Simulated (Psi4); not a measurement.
# CdHOF (SMILES [OH][Cd][F]): OMP2/def2-SVP (core potential, density fitting for correlation)

What is the energy change on altering one bond length of CdHOF at OMP2/def2-SVP (core potential, density fitting for correlation)? 

The results are computed with Psi4 1.11.

1 further run of the same task is left out (it didn't finish).

**1. Starting point**

The species is CdHOF (4 atoms), meant as a singlet with charge 0. SMILES: `[OH][Cd][F]`. The coordinates come from a PBE0-D4/def2-TZVP relaxation.

Bond lengths: O1–Cd2 1.952 Å, Cd2–F3 1.928 Å, O1–H4 0.960 Å. Angles: O1–Cd2–F3 176.2°, Cd2–O1–H4 112.1°.

**2. The energy at OMP2/def2-SVP (core potential, density fitting for correlation)**

File job.json:

```json
{
 "schema_name": "qcschema_input",
 "schema_version": 1,
 "molecule": {
  "schema_name": "qcschema_molecule",
  "schema_version": 2,
  "symbols": ["O", "Cd", "F", "H"],
  "geometry": [-1.61703864, 1.33528048, -1.50592275, 1.08130129, -0.37057529, 0.34241837, 3.90322931, -1.93980387, 2.03051072, -3.26280113, 0.86114819, -0.90555676],
  "molecular_charge": 0,
  "molecular_multiplicity": 1,
  "fix_symmetry": "c1",
  "fix_com": true,
  "fix_orientation": true
 },
 "driver": "energy",
 "model": {
  "method": "omp2",
  "basis": "def2-SVP"
 },
 "keywords": {
  "puream": true,
  "e_convergence": 1e-09,
  "d_convergence": 1e-08,
  "scf_type": "pk",
  "num_frozen_docc": 2
 }
}
```

On the command line:

```sh
$ psi4 --qcschema job.json -n 1 --memory 1600MB
```

stdout:

```text
[...]
    !!!  WARNING: ECP capability is in beta. Please check occupations closely.  !!!
[...]
  Running in c1 symmetry.
[...]
  Nuclear repulsion =  112.371744222493049
[...]
  Multiplicity = 1
[...]
  Nalpha       = 19
  Nbeta        = 19
[...]
    Number of basis functions: 64
[...]
   @RHF iter   1:  -341.34890875600973   -1.54442e+00   1.10729e-02 DIIS/ADIIS
[...]
   @RHF iter  13:  -341.57102574450357   -3.69482e-12   5.14824e-09 DIIS
[...]
    Orbital Energies [Eh]
    ---------------------
    Doubly Occupied:
       1A    -26.178831     2A    -20.515717     3A     -4.861038
       4A     -3.227547     5A     -3.226841     6A     -3.220811
       7A     -1.423648     8A     -1.244100     9A     -0.795013
      10A     -0.788491    11A     -0.786865    12A     -0.786176
      13A     -0.786154    14A     -0.595710    15A     -0.541176
      16A     -0.538606    17A     -0.534328    18A     -0.461958
      19A     -0.456832
[...]
  @RHF Final Energy:  -341.57102574450357
   => Energetics <=
    Nuclear Repulsion Energy =            112.3717442224930494
    One-Electron Energy =                -765.9458539437657691
    Two-Electron Energy =                 312.0030839767691759
    Total Energy =                       -341.5710257445035722
[...]
 Multipole Moments:
 ------------------------------------------------------------------------------------
     Multipole            Electronic (a.u.)      Nuclear  (a.u.)        Total (a.u.)
 ------------------------------------------------------------------------------------
 L = 1.  Multiply by 2.5417464519 to convert [e a0] to [Debye]
 Dipole X            :        -41.3956910           40.5559793           -0.8397117
 Dipole Y            :         13.2497215          -13.3263486           -0.0766271
 Dipole Z            :        -12.0522956           12.1700251            0.1177295
 Magnitude           :                                                    0.8513798
[...]
	Warning: cc_lambda option is changed to TRUE
	For this residual convergence, default PCG convergence is:     1.00e-07
[...]
	DF-MP2 Total Energy (a.u.)         :  -342.32107644408967
[...]
	DF-MP2 Total Energy (a.u.)         :  -342.33479955469721
[...]
	DF-OMP2 Total Energy (a.u.)        :  -342.33479955471375
[...]
```

The result, in JSON:

```text
{
 "driver": "energy",
 "model": {
  "method": "omp2",
  "basis": "def2-SVP"
 },
 "success": true,
 "return_result": -342.33479955471375,
 "properties": {
  "calcinfo_nbasis": 64,
  "calcinfo_nmo": 64,
  "calcinfo_nalpha": 19,
  "calcinfo_nbeta": 19,
  "calcinfo_natom": 4,
  "nuclear_repulsion_energy": 112.37174422249305,
  "return_energy": -342.33479955471375,
  "scf_one_electron_energy": -765.9458539437658,
  "scf_two_electron_energy": 312.0030839767692,
  "scf_dipole_moment": [-0.8397116830961693, -0.07662706096973437, 0.1177294747786295],
  "scf_total_energy": -341.5710257445036,
  "scf_iterations": 13,
  "mp2_singles_energy": 0.0,
  "mp2_doubles_energy": -0.7500506995860952,
  "mp2_correlation_energy": -0.7500506995860974,
  "mp2_total_energy": -342.32107644408967
 }
}
```

Run time: 8.1 s. Hardware: 1 thread of Intel Xeon 6975P-C (Granite Rapids), shared host; peak memory 0.25 GiB.

**3. The distorted shape at the same level**

File job.in:

```
memory 1600 MB

molecule mol {
  0 1
  O     -1.602334     1.121791    -1.243540
  Cd    -0.174434     0.219091    -0.265440
  F      2.065500    -1.026500     1.074500
  H     -2.473234     0.870891    -0.925840
  symmetry c1
}

set basis def2-SVP
set reference rhf
set puream true
set e_convergence 1e-09
set d_convergence 1e-08
set scf_type pk
set num_frozen_docc 2

e_tot = energy('omp2')
```

On the command line:

```sh
$ psi4 -n 1 job.in job.out
```

job.out:

```text
[...]
    !!!  WARNING: ECP capability is in beta. Please check occupations closely.  !!!
[...]
  Running in c1 symmetry.
[...]
  Nuclear repulsion =   93.753089230691174
[...]
  Multiplicity = 1
[...]
  Nalpha       = 19
  Nbeta        = 19
[...]
    Number of basis functions: 64
[...]
   @RHF iter   1:  -341.19953202736718   -1.60296e+00   1.18198e-02 DIIS/ADIIS
[...]
   @RHF iter  14:  -341.45730781961453   -1.19940e-11   9.78189e-09 DIIS
[...]
    Orbital Energies [Eh]
    ---------------------
    Doubly Occupied:
       1A    -26.068973     2A    -20.556505     3A     -4.928308
       4A     -3.295901     5A     -3.295182     6A     -3.288999
       7A     -1.283698     8A     -1.281875     9A     -0.854268
      10A     -0.853457    11A     -0.853254    12A     -0.849301
      13A     -0.845771    14A     -0.633314    15A     -0.498808
      16A     -0.497001    17A     -0.425584    18A     -0.425473
      19A     -0.391122
[...]
  @RHF Final Energy:  -341.45730781961453
   => Energetics <=
    Nuclear Repulsion Energy =             93.7530892306911738
    One-Electron Energy =                -728.1672055602751925
    Two-Electron Energy =                 292.9568085099694486
    Total Energy =                       -341.4573078196145275
[...]
 Multipole Moments:
 ------------------------------------------------------------------------------------
     Multipole            Electronic (a.u.)      Nuclear  (a.u.)        Total (a.u.)
 ------------------------------------------------------------------------------------
 L = 1.  Multiply by 2.5417464519 to convert [e a0] to [Debye]
 Dipole X            :         -6.0955923            3.8300781           -2.2655142
 Dipole Y            :          2.9102426           -2.2011364            0.7091062
 Dipole Z            :         -3.0999169            2.3728608           -0.7270561
 Magnitude           :                                                    2.4827397
[...]
	Warning: cc_lambda option is changed to TRUE
	For this residual convergence, default PCG convergence is:     1.00e-07
[...]
	DF-MP2 Total Energy (a.u.)         :  -342.20493864186136
[...]
	DF-MP2 Total Energy (a.u.)         :  -342.23017538395601
[...]
	DF-OMP2 Total Energy (a.u.)        :  -342.23017538397403
[...]
```

Wall time 9 s (1 thread of Intel Xeon 6975P-C (Granite Rapids), shared host); peak memory 0.26 GiB.

**4. Summary of results**

Level: OMP2/def2-SVP (core potential, density fitting for correlation), 2 core orbitals frozen.

```
                                                          quantity          value
                                         first shape: total energy  -342.33480 Eh
                  first shape: HOMO energy (Hartree–Fock orbitals)      -12.43 eV
                  first shape: LUMO energy (Hartree–Fock orbitals)        1.20 eV
                first shape: HOMO–LUMO gap (Hartree–Fock orbitals)       13.63 eV
          first shape: correlation energy (2 core orbitals frozen)     -763.8 mEh
                                     distorted shape: total energy  -342.23018 Eh
              distorted shape: HOMO energy (Hartree–Fock orbitals)      -10.64 eV
              distorted shape: LUMO energy (Hartree–Fock orbitals)       -0.94 eV
            distorted shape: HOMO–LUMO gap (Hartree–Fock orbitals)        9.71 eV
      distorted shape: correlation energy (2 core orbitals frozen)     -772.9 mEh
energy change with the Cd2–F3 bond stretched from 1.928 to 2.892 Å       2.847 eV
```

**Reading.** With the Cd2–F3 bond stretched from 1.928 to 2.892 Å the energy rises by 2.85 eV (275 kJ/mol). The first shape isn't relaxed at this level, so the change isn't measured from a minimum. A restricted reference can't describe the breaking bond well at this length.
